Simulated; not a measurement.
# SrIrO3 (P4/mmm): which magnetic order lies lowest, part 2 of 2

Which of a few magnetic orders of SrIrO3 (P4/mmm) is lowest at one geometry?

DFT r²SCAN, scalar-relativistic, plane waves, PAW.

## Step 3: No spin polarisation

The input, input.yaml:

```yaml
crystal:
  lattice:
    - [3.9497736423, 0.0, 0.0]
    - [0.0, 3.9497736423, 0.0]
    - [0.0, 0.0, 7.9686895014]
  atoms:
    - { symbol: Ir, position: [0.0, 0.0, 0.25] }
    - { symbol: Ir, position: [0.0, 0.0, 0.75] }
    - { symbol: Sr, position: [0.5, 0.5, 0.5] }
    - { symbol: Sr, position: [0.5, 0.5, 0.0] }
    - { symbol: O, position: [0.0, 0.5, 0.25] }
    - { symbol: O, position: [0.0, 0.5, 0.75] }
    - { symbol: O, position: [0.5, 0.0, 0.25] }
    - { symbol: O, position: [0.5, 0.0, 0.75] }
    - { symbol: O, position: [0.0, 0.0, 0.5] }
    - { symbol: O, position: [0.0, 0.0, 0.0] }
basis:
  ecutwfc: 500
  ecutrho_ratio: 4
kpoints:
  mp_grid: { grid: [6, 6, 4] }
hamiltonian:
  xc: r2scan
scf:
  occupations: { method: gaussian, width: 0.05 }
output:
  forces: true
  stress: true
  eigenvalues: true
```

The run is started by

```bash
$ dft run input.yaml --threads 4 --pin off --max-ram 10240MiB --backend cpu --events-out ev --progress --plain --runs-dir out
```

The log of the run:

```text
Warning: RAYON_NUM_THREADS=4 ignored (pool sized by the plan → 4); use --threads N
Engine: dft, x86_64-unknown-linux-gnu
Pseudopotentials: kind: paw
Pseudopotential: Ir, paw, valence charge 17, recommended cutoff 500 eV (meta_gga), Ir.paw
Pseudopotential: Sr, paw, valence charge 10, recommended cutoff 500 eV (meta_gga), Sr.paw
Pseudopotential: O, paw, valence charge 6, recommended cutoff 500 eV (meta_gga), O.paw
Functional definition: r2SCAN
  parameter k0 = 0.174
  parameter k1 = 0.065
  parameter a1 = 4.9479
  exchange = r2scan_x(k0 = k0, k1 = k1, a1 = a1)
  correlation = r2scan_c
Crystal: 10 atoms, lattice volume = 124.317 Å³
Basis set: ecut = 500 eV, 3125 PW (Γ), exchange–correlation on 120×120×240 points (64 copies of the dense FFT grid, shifted against one another)
Bands: 55, of which v1, the nominal top of the filled ones, is band 45 counted from 1 (44 counted from 0)
Symmetry: 32 space group operations
Space group: P4/mmm (ITA 123), of the structure as read, at distance tolerance 5.0e-5 Å
k-points: 30 of 144
Non-local potential: Ir, projectors of the file, l = 0: 3, l = 1: 2, l = 2: 2, l = 3: 1
Non-local potential: Sr, projectors of the file, l = 0: 3, l = 1: 2, l = 2: 2
Non-local potential: O, projectors of the file, l = 0: 2, l = 1: 2, l = 2: 1
PAW form: soft (Blöchl's): semilocal exchange-correlation on the pseudo side does not see the compensation charge
PAW frozen core: Ir, regenerated for the run's functional (the file was generated under x = pbe(κ = 0.804, μ = 0.2195149727645171), c = pbe(β = 0.06672455060314922))
PAW frozen core: Sr, regenerated for the run's functional (the file was generated under x = pbe(κ = 0.804, μ = 0.2195149727645171), c = pbe(β = 0.06672455060314922))
PAW frozen core: O, regenerated for the run's functional (the file was generated under x = pbe(κ = 0.804, μ = 0.2195149727645171), c = pbe(β = 0.06672455060314922))
PAW one-centre angular grid: Ir, 590 points (default); XC on 160 Gauss nodes
PAW one-centre angular grid: Sr, 302 points (default); XC on 160 Gauss nodes
PAW one-centre angular grid: O, 302 points (default); XC on 160 Gauss nodes
Initial density: superposition of atomic densities (neutral atoms: chi_scale 0, normalization atom), corrected by the library's trained network
Initial wavefunctions: pseudopotential atomic-orbital guess
Functional: x = r2scan, c = r2scan; τ floored in thin density (d = 2e-4 eV/Å³)
SCF iter   1: F=—  HF=-34420.196260 eV  |F-HF|=—  |Δ(HF+E_count)|=         —  Δρ=1.24e-2  dr2=7.55e-2  dr2_τ=7.13e-1  ethr=1.77e-3  ⟨swp⟩=8.8  Hψ=7437  notcnv=0  defer=26
preconditioner: auto → Kerker (q_TF=auto, 2.585 Å⁻¹)  [metal: Δε(μ)=0.037 eV  Ē_g=13.722 eV  σ=0.050 eV  W_gap=0.38  n_scr=38 (ndim 8)  ℏωp=27.9 eV  f_vac=0.003  D(μ)=8.33/eV (n_scr^D=76)]
SCF iter   2: F=—  HF=-34420.572179 eV  |F-HF|=—  |Δ(HF+E_count)|=   3.76e-1  Δρ=9.89e-3  dr2=4.69e-2  dr2_τ=3.44e-3  ethr=8.39e-5  ⟨swp⟩=2.3  Hψ=3139  notcnv=0  defer=139
SCF iter   3: F=—  HF=-34420.576646 eV  |F-HF|=—  |Δ(HF+E_count)|=   4.47e-3  Δρ=5.53e-3  dr2=2.92e-2  dr2_τ=9.30e-3  ethr=5.21e-5  ⟨swp⟩=2.3  Hψ=2726  notcnv=0  defer=139
SCF iter   4: F=—  HF=-34420.572643 eV  |F-HF|=—  |Δ(HF+E_count)|=   4.00e-3  Δρ=2.40e-3  dr2=4.11e-3  dr2_τ=5.93e-4  ethr=3.25e-5  ⟨swp⟩=1.5  Hψ=1632  notcnv=0  defer=139
SCF iter   5: F=—  HF=-34420.572481 eV  |F-HF|=—  |Δ(HF+E_count)|=   1.63e-4  Δρ=6.47e-4  dr2=5.48e-4  dr2_τ=6.40e-5  ethr=4.57e-6  ⟨swp⟩=2.0  Hψ=2545  notcnv=0  defer=139
SCF iter   6: F=—  HF=-34420.572412 eV  |F-HF|=—  |Δ(HF+E_count)|=   6.88e-5  Δρ=2.87e-4  dr2=1.16e-4  dr2_τ=1.49e-5  ethr=6.09e-7  ⟨swp⟩=2.0  Hψ=2496  notcnv=0  defer=139
SCF iter   7: F=—  HF=-34420.572388 eV  |F-HF|=—  |Δ(HF+E_count)|=   2.40e-5  Δρ=1.40e-4  dr2=1.93e-5  dr2_τ=1.84e-6  ethr=1.29e-7  ⟨swp⟩=2.0  Hψ=2367  notcnv=0  defer=139
SCF iter   8: F=—  HF=-34420.572379 eV  |F-HF|=—  |Δ(HF+E_count)|=   8.78e-6  Δρ=3.43e-5  dr2=8.55e-7  dr2_τ=1.13e-7  ethr=2.14e-8  ⟨swp⟩=2.1  Hψ=2248  notcnv=0  defer=139
SCF iter   9: F=—  HF=-34420.572379 eV  |F-HF|=—  |Δ(HF+E_count)|=   1.66e-7  Δρ=2.21e-5  dr2=3.75e-7  dr2_τ=4.32e-8  ethr=9.50e-10  ⟨swp⟩=2.2  Hψ=2491  notcnv=0  defer=139
SCF iter  10: F=-34420.572379 eV  HF=-34420.572379 eV  |F-HF|=2.18e-11  |Δ(HF+E_count)|=   6.05e-9  Δρ=1.11e-6  dr2=1.62e-9  dr2_τ=1.55e-10  ethr=1.11e-10  ⟨swp⟩=10.5  Hψ=8175  notcnv=0
SCF 1 converged in 10 iterations: F = -34420.572379 eV  dr2 = 1.62e-9
SCF converged after 10 iterations
Free energy (F): -34420.572379 eV
Harris-Foulkes:  -34420.572379 eV  (|F-HF|=2.18e-11)
Internal energy: -34420.563934 eV  (E = F + TS)
E sigma→0 (E₀):  -34420.568157 eV
Entropy (-TS):   -0.008446 eV (-0.845 meV/atom)
Fermi energy:    12.910095 eV
--- Per-component energies (eV) ---
  E_band       = -633.277437
  E_kinetic    = 2795.893480
  E_local      = -6738.817925  (includes V_loc(G=0)·N_el)
  E_nonlocal   = 836.892406
  E_hartree    = 2404.202954
  E_xc         = -1277.000887
  E_vxc        = -1651.468691  (∫ρ·V_xc dr)
  E_paw        = -24890.508326  (= ΣΔE_a)
  E_vpaw       = -783.271671  (= ΣTr[D̂ρ^β])
  E_aug_tail   = 0.006615  (compensation charges beyond the density's cutoff)
  E_vtau       = 99.084721  (kinetic-family band-sum trace: ∫τ·v_τ [+ j·A + Jᵃ·Aᵃ] dr)
  E_ewald      = -7550.114745
  E_core_change = -1.117506  (= ΣΔE_core)
  E_smearing   = -0.008446  (= −TS)
  E_closure    = -0.000000  (closes the sum)
  Σ components = -34420.572379   (vs F -34420.572379, Δ=0.00e0)
--- Forces (eV/Å), atoms counted from 1 ---
  atom   1  Ir     0.00000000     0.00000000     0.00000000
  atom   2  Ir     0.00000000     0.00000000     0.00000000
  atom   3  Sr    -0.00000000    -0.00000000     0.00000000
  atom   4  Sr    -0.00000000     0.00000000     0.00000000
  atom   5  O      0.00000000     0.00000000     0.00000000
  atom   6  O      0.00000000     0.00000000     0.00000000
  atom   7  O      0.00000000     0.00000000     0.00000000
  atom   8  O      0.00000000     0.00000000     0.00000000
  atom   9  O      0.00000000    -0.00000000     0.00000000
  atom  10  O     -0.00000000    -0.00000000     0.00000000
  max |Σ_I F_I| component: 1.48e-30 eV/Å
--- Stress (GPa, compression-positive) ---
       -0.540156      -0.000000       0.000000
       -0.000000      -0.540156       0.000000
        0.000000       0.000000      -2.134717
  P = ⅓ Tr σ = -1.0717 GPa (-10.717 kbar)
--- Band table (eV; the first three rows and the last of 30) ---
  k-point 0: bands = ["-82.8035", "-82.8035", "-39.0384", "-39.0384", "-39.0378", "-39.0378", "-39.0290", "-39.0197", "-22.7472", "-22.7282", "-8.0788", "-8.0476", "-7.0953", "-7.0687", "-7.0049", "-6.5401", "-4.1226", "-4.1088", "-4.1088", "-4.0711", "-4.0711", "-3.7842", "4.3022", "7.2587", "7.2587", "7.4786", "7.4822", "7.4822", "7.5460", "7.5460", "8.3494", "8.9493", "9.4815", "9.4834", "9.4834", "9.5530", "9.6021", "9.6489", "9.6489", "9.7254", "9.7254", "10.1046", "10.1047", "10.1047", "12.7387", "12.7387", "12.9290", "13.0270", "13.0371", "15.9018", "17.0208", "17.0927", "17.2325", "18.7541", "18.9286"]
[... 3 lines left out ...]
```

It took 4.2 s on 4 threads of INTEL XEON PLATINUM 8581C at 2.10GHz (Emerald Rapids), shared host; peak memory 0.88 GiB.

In short: volume 12.432 Å³/atom, pressure -1.07 GPa, no gap.

## Step 4: Comparison

| order | above the lowest (meV/atom) | largest moment (μB) | pressure (GPa) | gap on the mesh (eV) | order kept |
| --- | --- | --- | --- | --- | --- |
| ferromagnetic | 0.0 | 0.52 | 0.0 | 0.00 | yes |
| antiferromagnetic, in the cell as typed | 1.6 | 0.40 | -0.2 | 0.00 | yes |
| no spin polarisation | 6.0 | 0.00 | -1.1 | 0.00 | yes |

The first row is the run of the earlier session that started with parallel moments (-3442.0628 eV/atom).

## Step 5: Summary of results

The summary covers parts 1 to 2.

| quantity | value |
| --- | --- |
| orders tried | 3 |
| lowest | ferromagnetic |
| largest moment there | 0.52 μB |
| next above it | antiferromagnetic, in the cell as typed, 1.6 meV/atom |

In words: Of the orders that kept their pattern, the lowest is: ferromagnetic. The next lies 1.6 meV/atom higher, too close to settle here. Under stress at this geometry, and so lower once relaxed: no spin polarisation (-1.1 GPa). Only these orders were tried, at zero temperature; the one found in experiment may not be among them. Spin–orbit coupling is left out, though the cell holds Ir; in elements this heavy it can shift levels and gaps by tenths of an eV.
